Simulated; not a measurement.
**H2S2Si: interaction energy of a dimer with the counterpoise correction, by script**

How strongly do two molecules of H2S2Si bind, and how much of that is basis error? Wanted for H2S2Si: the interaction energy of a dimer with the counterpoise correction.

Program: an electronic-structure code, driven from Python. Level of theory: MP2/def2-SVP. These are calculated values, not measurements.

### 1 The structure

Bond lengths: Si1–S2 2.069 Å, Si1–S3 2.066 Å, S2–S3 2.066 Å, Si1–H4 1.475 Å, Si1–H5 1.519 Å. Angles: Si1–S2–S3 60.0°, S2–Si1–S3 60.0°, S2–Si1–H4 114.2°, S2–Si1–H5 115.2°, S3–Si1–H4 115.9°, S3–Si1–H5 114.9°, H4–Si1–H5 121.5°, Si1–S3–S2 60.1°.

No structure file is read: the coordinates are typed or built in the script.

### 2 Script

Contents of dimer.py:

```python
"""Interaction energy of two H2S2Si molecules, with the counterpoise correction."""

import dft

FIRST = [
    ("Si", (-0.2749, 0.2361, -0.2199)),
    ("S", (1.6638, -0.3041, 0.2608)),
    ("S", (0.0693, -1.2894, 1.1307)),
    ("H", (-0.702, -0.1811, -1.5682)),
    ("H", (-0.7563, 1.5383, 0.3966)),
]
SECOND = [
    ("Si", (-1.6785, -4.2505, 1.7389)),
    ("S", (-3.0709, -5.1115, 0.4734)),
    ("S", (-3.417, -5.0586, 2.5099)),
    ("H", (-1.6275, -2.7785, 1.6696)),
    ("H", (-0.4272, -5.0765, 1.9832)),
]

def energy(atoms, ghosts=()):
    molecule = dft.Crystal.molecule()
    for symbol, xyz in atoms:
        molecule = molecule.atom(symbol, xyz)
    calc = (
        molecule.calculation()
        .basis(gaussian="def2-SVP")
        .correlation("mp2")
    )
    deck = calc.input()
    if ghosts:
        deck = deck.set(dft.key.basis.gaussian.ghost_atoms, [{"symbol": s, "position_ang": list(xyz)} for s, xyz in ghosts])
    return dft.Session.from_dict(deck).plan().execute().report["free_energy_ev"]

# monomers in their own basis and in the basis of the dimer
both = energy(FIRST + SECOND)
alone = energy(FIRST) + energy(SECOND)
ghosted = energy(FIRST, SECOND) + energy(SECOND, FIRST)
print(f"dimer {both:.6f} eV")
print(f"interaction, uncorrected   {23.060548 * (both - alone):8.3f} kcal/mol")
print(f"interaction, counterpoise  {23.060548 * (both - ghosted):8.3f} kcal/mol")
print(f"basis-set superposition    {23.060548 * (alone - ghosted):8.3f} kcal/mol")
```

### 3 What the engine is handed

The package turns the script's settings into the engine's input (first run):

```yaml
crystal:
  periodic: [false, false, false]
  atoms:
    - { symbol: Si, position_ang: [-0.2749, 0.2361, -0.2199] }
    - { symbol: S, position_ang: [1.6638, -0.3041, 0.2608] }
    - { symbol: S, position_ang: [0.0693, -1.2894, 1.1307] }
    - { symbol: H, position_ang: [-0.702, -0.1811, -1.5682] }
    - { symbol: H, position_ang: [-0.7563, 1.5383, 0.3966] }
    - { symbol: Si, position_ang: [-1.6785, -4.2505, 1.7389] }
    - { symbol: S, position_ang: [-3.0709, -5.1115, 0.4734] }
    - { symbol: S, position_ang: [-3.417, -5.0586, 2.5099] }
    - { symbol: H, position_ang: [-1.6275, -2.7785, 1.6696] }
    - { symbol: H, position_ang: [-0.4272, -5.0765, 1.9832] }
basis:
  gaussian:
    orbitals: def2-SVP
correlation:
  method: mp2
```

### 4 Running it

Command:

```
$ python dimer.py
```

Output:

```text
dimer -59057.656696 eV
interaction, uncorrected      1.458 kcal/mol
interaction, counterpoise     3.167 kcal/mol
basis-set superposition       1.709 kcal/mol
```

Wall time 8.9 s (1 thread of Arm Neoverse V1, shared host); peak memory 0.35 GiB.

### 5 Inputs of later runs

The engine's inputs for some of the other runs:

Run 2, against run 1:

```diff
@@ -9,5 +8,0 @@
-    - { symbol: Si, position_ang: [-1.6785, -4.2505, 1.7389] }
-    - { symbol: S, position_ang: [-3.0709, -5.1115, 0.4734] }
-    - { symbol: S, position_ang: [-3.417, -5.0586, 2.5099] }
-    - { symbol: H, position_ang: [-1.6275, -2.7785, 1.6696] }
-    - { symbol: H, position_ang: [-0.4272, -5.0765, 1.9832] }
```

Run 3, against run 1:

```diff
@@ -4,5 +3,0 @@
-    - { symbol: Si, position_ang: [-0.2749, 0.2361, -0.2199] }
-    - { symbol: S, position_ang: [1.6638, -0.3041, 0.2608] }
-    - { symbol: S, position_ang: [0.0693, -1.2894, 1.1307] }
-    - { symbol: H, position_ang: [-0.702, -0.1811, -1.5682] }
-    - { symbol: H, position_ang: [-0.7563, 1.5383, 0.3966] }
```

Run 5, against run 1:

```diff
@@ -4,5 +3,0 @@
-    - { symbol: Si, position_ang: [-0.2749, 0.2361, -0.2199] }
-    - { symbol: S, position_ang: [1.6638, -0.3041, 0.2608] }
-    - { symbol: S, position_ang: [0.0693, -1.2894, 1.1307] }
-    - { symbol: H, position_ang: [-0.702, -0.1811, -1.5682] }
-    - { symbol: H, position_ang: [-0.7563, 1.5383, 0.3966] }
@@ -16,0 +12,6 @@
+    ghost_atoms:
+      - { symbol: Si, position_ang: [-0.2749, 0.2361, -0.2199] }
+      - { symbol: S, position_ang: [1.6638, -0.3041, 0.2608] }
+      - { symbol: S, position_ang: [0.0693, -1.2894, 1.1307] }
+      - { symbol: H, position_ang: [-0.702, -0.1811, -1.5682] }
+      - { symbol: H, position_ang: [-0.7563, 1.5383, 0.3966] }
```

Lines on the test bed's own set-up are left out of the output.

### 6 The engine's runs

The 5 runs, in the order started:

```csv
run,system,ghost atoms,energy (eV),iterations in all,CPU time (s)
1,H4S4Si2,not set,-59057.6567,11,4.2
2,H2S2Si,not set,-29528.8600,11,0.45
3,H2S2Si,not set,-29528.8599,11,0.46
4,H2S2Si,a list of 5,-29528.9212,12,1.7
5,H2S2Si,a list of 5,-29528.8728,12,1.7
```

Totals carry meaning only in balanced differences at one level of theory.

### 7 Summary of results

```
                        quantity           value
 interaction energy, uncorrected  1.458 kcal/mol
interaction energy, counterpoise  3.167 kcal/mol
                   runs compared               5
```

The pair is unbound at this geometry and level. Uncorrected it is 1.458 kcal/mol, with the counterpoise correction 3.167 kcal/mol; the difference, 1.71 kcal/mol, is the superposition error. The pose is repulsive. The dimer is a generated trial pose of unrelaxed monomers, not a minimum, so the figure is no binding energy, and the basis set is small.
